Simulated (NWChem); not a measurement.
# A workflow on the pair BH3O3···SOF2

We compute the energy (singlet BH3SO4F2, M06-2X/pcseg-1), then a single-point energy (singlet BH3O3, M06-2X/pcseg-1), then the energy (singlet SOF2, M06-2X/pcseg-1), then a single-point energy (singlet BH3O3, M06-2X/pcseg-1), then the energy (singlet SOF2, M06-2X/pcseg-1) of BF2H3O4S and its partners. 

The results are computed with NWChem 7.3.0.

## 1. The structure to begin with

BH3SO4F2: 11 atoms, total charge 0, spin state singlet. The two molecules were placed rigidly side by side, at 0.8 times their contact distance; the pair isn't optimised.

Bond lengths: O1–B2 1.367 Å, B2–O3 1.360 Å, B2–O4 1.376 Å, O8–S9 1.419 Å, S9–F10 1.588 Å, S9–F11 1.588 Å, O1–H5 0.957 Å, O3–H6 0.959 Å, O4–H7 0.957 Å. Angles: O1–B2–O3 116.5°, O1–B2–O4 125.2°, O3–B2–O4 118.3°, O8–S9–F10 106.5°, O8–S9–F11 106.4°, F10–S9–F11 93.0°, B2–O1–H5 115.3°, B2–O3–H6 111.6°, B2–O4–H7 115.8°.

## 2. A single-point energy at M06-2X/pcseg-1 (run 1)

bf2h3o4s.nw reads:

```
START bf2h3o4s
TITLE "BF2H3O4S M06-2X"
memory stack 880 mb heap 220 mb global 1100 mb
GEOMETRY noautosym nocenter noautoz
 O    -1.109690    0.802610    0.321900
 B    -0.012190   -0.006790    0.228700
 O     0.501210   -0.469290    1.400100
 O     0.600710   -0.381290   -0.945400
 H    -1.457390    1.118610   -0.511500
 H     1.266810   -1.028190    1.254500
 H     0.210510   -0.035690   -1.748300
 O     2.178450   -2.256960   -1.043530
 S     2.461920   -3.497390   -0.415560
 F     1.063050   -4.114900    0.012470
 F     2.866560   -3.160830    1.082590
END
BASIS "ao basis" spherical bse
 * library pcseg-1
END
DFT
 xc m06-2x
 grid fine
 convergence energy 1e-08
 iterations 100
 mulliken
 print low
END
TASK dft
```

Run with:

```sh
$ nwchem bf2h3o4s.nw > bf2h3o4s.out
```

The log of the run:

```text
[...]
 d= 0,ls=0.0,diis     1   -924.9509384108 -1.41D+03  1.55D-02  2.39D+00     2.2
[...]
 d= 0,ls=0.0,diis    11   -925.2141142800 -3.29D-09  3.00D-07  3.00D-09    20.4
         Total DFT energy =     -925.214114280036
      One electron energy =    -2242.198592054451
           Coulomb energy =      918.152357202567
    Exchange-Corr. energy =      -86.155791216508
 Nuclear repulsion energy =      484.987911788355
[...]
      Total Density - Mulliken Population Analysis
     ---------------------------------------------
    Atom       Charge   Shell Charges
 -----------   ------   -------------------------------------------------------
    1 O    8     8.41   2.00  0.90  0.80  2.98  1.72  0.01
    2 B    5     4.49   2.00  0.57  0.04  1.52  0.20  0.16
    3 O    8     8.40   2.00  0.90  0.80  2.99  1.71  0.01
    4 O    8     8.43   2.00  0.90  0.81  2.98  1.74  0.01
    5 H    1     0.76   0.68  0.02  0.06
    6 H    1     0.76   0.67  0.03  0.06
    7 H    1     0.76   0.68  0.03  0.06
    8 O    8     8.39   2.00  0.94  0.91  2.87  1.64  0.03
    9 S   16    14.96   2.00  2.00  1.29  0.44  5.99  2.49  0.22  0.53
   10 F    9     9.32   2.00  0.96  0.99  3.41  1.96  0.01
[...]
```

Run time: 21 s. Hardware: 1 thread of AMD EPYC 9R45 (Zen 5), shared host; peak memory 0.12 GiB.

## 3. BH3O3: a single-point energy at M06-2X/pcseg-1 (run 2)

test.nw reads:

```
START test
TITLE "BH3O3 M06-2X"
memory 2200 mb
charge 0

GEOMETRY noautosym nocenter noautoz
 O    -1.109690    0.802610    0.321900
 B    -0.012190   -0.006790    0.228700
 O     0.501210   -0.469290    1.400100
 O     0.600710   -0.381290   -0.945400
 H    -1.457390    1.118610   -0.511500
 H     1.266810   -1.028190    1.254500
 H     0.210510   -0.035690   -1.748300
END

BASIS "ao basis" spherical bse
 O library pcseg-1
 B library pcseg-1
 H library pcseg-1
END

DFT
 xc m06-2x
 grid fine
 convergence energy 1e-08
 maxiter 100
 mulliken
 print low
END

TASK dft energy
```

Run with:

```sh
$ nwchem test.nw > test.out
```

The log of the run:

```text
[...]
 d= 0,ls=0.0,diis     1   -252.2509464931 -3.68D+02  1.19D-02  9.09D-01     0.6
[...]
 d= 0,ls=0.0,diis     8   -252.3515772193 -6.36D-09  1.60D-06  5.32D-08     4.0
         Total DFT energy =     -252.351577219339
      One electron energy =     -576.736208028205
           Coulomb energy =      239.155314744401
    Exchange-Corr. energy =      -31.000326828815
 Nuclear repulsion energy =      116.229642893280
[...]
      Total Density - Mulliken Population Analysis
     ---------------------------------------------
    Atom       Charge   Shell Charges
 -----------   ------   -------------------------------------------------------
    1 O    8     8.41   2.00  0.90  0.80  2.98  1.72  0.01
    2 B    5     4.48   2.00  0.57  0.04  1.52  0.20  0.16
    3 O    8     8.40   2.00  0.90  0.80  2.99  1.70  0.01
    4 O    8     8.44   2.00  0.89  0.81  2.99  1.75  0.01
    5 H    1     0.76   0.68  0.02  0.06
    6 H    1     0.75   0.67  0.02  0.06
    7 H    1     0.76   0.68  0.02  0.06
[...]
```

Run time: 4.5 s. Hardware: 1 thread of AMD EPYC 9R45 (Zen 5), shared host; peak memory 0.12 GiB.

## 4. SOF2: a single-point energy at M06-2X/pcseg-1 (run 3)

struct.nw reads:

```
start struct
memory stack 880 mb heap 220 mb global 1100 mb
geometry units bohr noautosym nocenter noautoz
  O   4.11667388 -4.26503627 -1.97198590
  S   4.65235454 -6.60910925 -0.78529459
  F   2.00887336 -7.77603403  0.02356488
  F   5.41701332 -5.97310303  2.04579861
end
basis spherical bse
  * library pcseg-1
end
dft
  xc m06-2x
  grid fine
  convergence energy 1e-08
  maxiter 100
  mulliken
  noprint "final vectors analysis"
end
task dft energy
```

Run with:

```sh
$ nwchem struct.nw > struct.out
```

The log of the run:

```text
[...]
          Wavefunction type:  closed shell.
          No. of atoms     :     4
          No. of electrons :    42
[...]
          Charge           :     0
          Spin multiplicity:     1
[...]
          AO basis - number of functions:    60
[...]
              XC Information
              --------------
                       M06-2X Method XC Functional
                     Hartree-Fock (Exact) Exchange  0.540
                        M06-2X Exchange Functional  1.000
                      M06-2X Correlation Potential  1.000
[...]
 d= 0,ls=0.0,diis     1   -672.7098928373 -8.67D+02  2.96D-02  1.42D+00     0.5
[...]
 d= 0,ls=0.0,diis     9   -672.8663422325 -7.01D-09  2.27D-06  2.40D-08     3.2
         Total DFT energy =     -672.866342232470
      One electron energy =    -1315.541586904993
           Coulomb energy =      503.889784299636
    Exchange-Corr. energy =      -55.144353913593
 Nuclear repulsion energy =      193.929814286481
[...]
      Total Density - Mulliken Population Analysis
     ---------------------------------------------
    Atom       Charge   Shell Charges
 -----------   ------   -------------------------------------------------------
    1 O    8     8.40   2.00  0.93  0.90  2.89  1.66  0.03
    2 S   16    14.97   2.00  2.00  1.29  0.46  5.99  2.49  0.21  0.53
    3 F    9     9.32   2.00  0.96  0.99  3.41  1.96  0.01
    4 F    9     9.32   2.00  0.96  0.99  3.41  1.96  0.01
[...]
```

Wall time 3.9 s (1 thread of AMD EPYC 9R45 (Zen 5), shared host); peak memory 0.11 GiB.

## 5. BH3O3 among ghost functions: a single-point energy at M06-2X/pcseg-1 (with ghost functions) (run 4)

bh3o3.nw reads:

```
start bh3o3
memory stack 880 mb heap 220 mb global 1100 mb
geometry units bohr noautosym nocenter noautoz
O     -2.09701018     1.51671308     0.60830284
B     -0.02303576    -0.01283124     0.43218036
O      0.94714963    -0.88682957     2.64580555
O      1.13517738    -0.72053367    -1.78654708
H     -2.75406796     2.11386654    -0.96659491
H      2.39392395    -1.94299750     2.37066142
H      0.39780625    -0.06744433    -3.30380818
bqO      4.116674    -4.265036    -1.971986
bqS      4.652355    -6.609109    -0.785295
bqF      2.008873    -7.776034     0.023565
bqF      5.417013    -5.973103     2.045799
end
basis spherical bse
O library pcseg-1
B library pcseg-1
H library pcseg-1
bqO library O pcseg-1
bqS library S pcseg-1
bqF library F pcseg-1
end
dft
xc m06-2x
mult 1
grid fine
convergence energy 1e-08
iterations 100
mulliken
print low
end
task dft
```

Run with:

```sh
$ nwchem bh3o3.nw > bh3o3.out
```

The log of the run:

```text
[...]
 d= 0,ls=0.0,diis     1   -252.2516773938 -3.68D+02  6.46D-03  9.08D-01     1.9
[...]
 d= 0,ls=0.0,diis     8   -252.3523675459 -6.70D-09  8.88D-07  5.55D-08    13.9
         Total DFT energy =     -252.352367545919
      One electron energy =     -576.725479209127
           Coulomb energy =      239.142680937742
    Exchange-Corr. energy =      -30.999203871372
 Nuclear repulsion energy =      116.229634596837
[...]
      Total Density - Mulliken Population Analysis
     ---------------------------------------------
    Atom       Charge   Shell Charges
 -----------   ------   -------------------------------------------------------
    1 O    8     8.41   2.00  0.90  0.80  2.98  1.72  0.01
    2 B    5     4.48   2.00  0.57  0.04  1.52  0.19  0.16
    3 O    8     8.40   2.00  0.90  0.80  2.99  1.71  0.01
    4 O    8     8.45   2.00  0.89  0.81  2.98  1.75  0.01
    5 H    1     0.76   0.68  0.02  0.06
    6 H    1     0.74   0.67  0.01  0.06
    7 H    1     0.76   0.68  0.02  0.06
    8 X    0    -0.00   0.00  0.00  0.00  0.00 -0.00 -0.00
    9 X    0     0.01   0.00  0.00 -0.00  0.00  0.00 -0.00  0.01 -0.00
   10 X    0    -0.00   0.00  0.00 -0.00 -0.00 -0.00 -0.00
[...]
```

Wall time 14 s (1 thread of AMD EPYC 9R45 (Zen 5), shared host); peak memory 0.12 GiB.

## 6. SOF2 among ghost functions: the energy at M06-2X/pcseg-1 (with ghost functions) (run 5)

f2os.nw reads:

```
start f2os
title "F2OS M06-2X"
memory 2200 mb
geometry units angstrom noautosym nocenter noautoz
  O        2.178450      -2.256960      -1.043530
  S        2.461920      -3.497390      -0.415560
  F        1.063050      -4.114900       0.012470
  F        2.866560      -3.160830       1.082590
  bqO     -1.109690     0.802610     0.321900
  bqB     -0.012190    -0.006790     0.228700
  bqO      0.501210    -0.469290     1.400100
  bqO      0.600710    -0.381290    -0.945400
  bqH     -1.457390     1.118610    -0.511500
  bqH      1.266810    -1.028190     1.254500
  bqH      0.210510    -0.035690    -1.748300
end
basis spherical bse
  O library pcseg-1
  S library pcseg-1
  F library pcseg-1
  bqO library O pcseg-1
  bqB library B pcseg-1
  bqH library H pcseg-1
end
dft
  xc m06-2x
  grid fine
  convergence energy 1e-08
  iterations 100
  mulliken
  print low
end
task dft energy
```

Run with:

```sh
$ nwchem f2os.nw > f2os.out
```

The log of the run:

```text
[...]
 d= 0,ls=0.0,diis     1   -672.7118937026 -8.67D+02  1.35D-02  1.42D+00     2.0
[...]
 d= 0,ls=0.0,diis    10   -672.8683501278 -4.77D-09  4.04D-07  2.77D-09    17.5
         Total DFT energy =     -672.868350127807
      One electron energy =    -1315.472703454782
           Coulomb energy =      503.812927879949
    Exchange-Corr. energy =      -55.138402834991
 Nuclear repulsion energy =      193.929828282017
[...]
      Total Density - Mulliken Population Analysis
     ---------------------------------------------
    Atom       Charge   Shell Charges
 -----------   ------   -------------------------------------------------------
    1 O    8     8.41   2.00  0.93  0.91  2.88  1.66  0.03
    2 S   16    14.94   2.00  2.00  1.29  0.43  5.99  2.49  0.21  0.53
    3 F    9     9.32   2.00  0.96  0.99  3.41  1.96  0.01
    4 F    9     9.32   2.00  0.96  0.99  3.41  1.95  0.01
    5 X    0    -0.00  -0.00 -0.00  0.00 -0.00 -0.00 -0.00
    6 X    0     0.01  -0.00 -0.00  0.00  0.00  0.01  0.00
    7 X    0    -0.00   0.00  0.00 -0.00 -0.00 -0.00 -0.00
    8 X    0    -0.00   0.00  0.00 -0.00  0.00 -0.00 -0.00
    9 X    0     0.00   0.00  0.00  0.00
   10 X    0     0.01   0.00  0.01  0.00
[...]
```

Wall time 18 s (1 thread of AMD EPYC 9R45 (Zen 5), shared host); peak memory 0.12 GiB.

## 7. Outcome

| quantity | value |
| --- | --- |
| run 1, M06-2X/pcseg-1: total energy | -925.21411 Eh |
| BH3O3: total energy | -252.35158 Eh |
| SOF2: total energy | -672.86634 Eh |
| SOF2: dipole moment | 1.96 D |
| BH3O3 among ghost functions: total energy | -252.35237 Eh |
| SOF2 among ghost functions: total energy | -672.86835 Eh |
| interaction energy of the rigid parts BH3O3 and SOF2 (parts in their own basis; closest atoms 2.45 Å apart) | 0.104 eV |
| interaction energy of the rigid parts BH3O3 and SOF2 (parts in the whole basis, counterpoise; closest atoms 2.45 Å apart) | 0.180 eV |

The interaction energy of the rigid parts BH3O3 and SOF2 (parts in their own basis; closest atoms 2.45 Å apart) is 0.10 eV (2.4 kcal/mol): the parts repel at this shape. Without counterpoise this holds the superposition error of the basis. The interaction energy of the rigid parts BH3O3 and SOF2 (parts in the whole basis, counterpoise; closest atoms 2.45 Å apart) is 0.18 eV (17.3 kJ/mol): the parts repel at this shape. The basis-set superposition error is 7.3 kJ/mol.
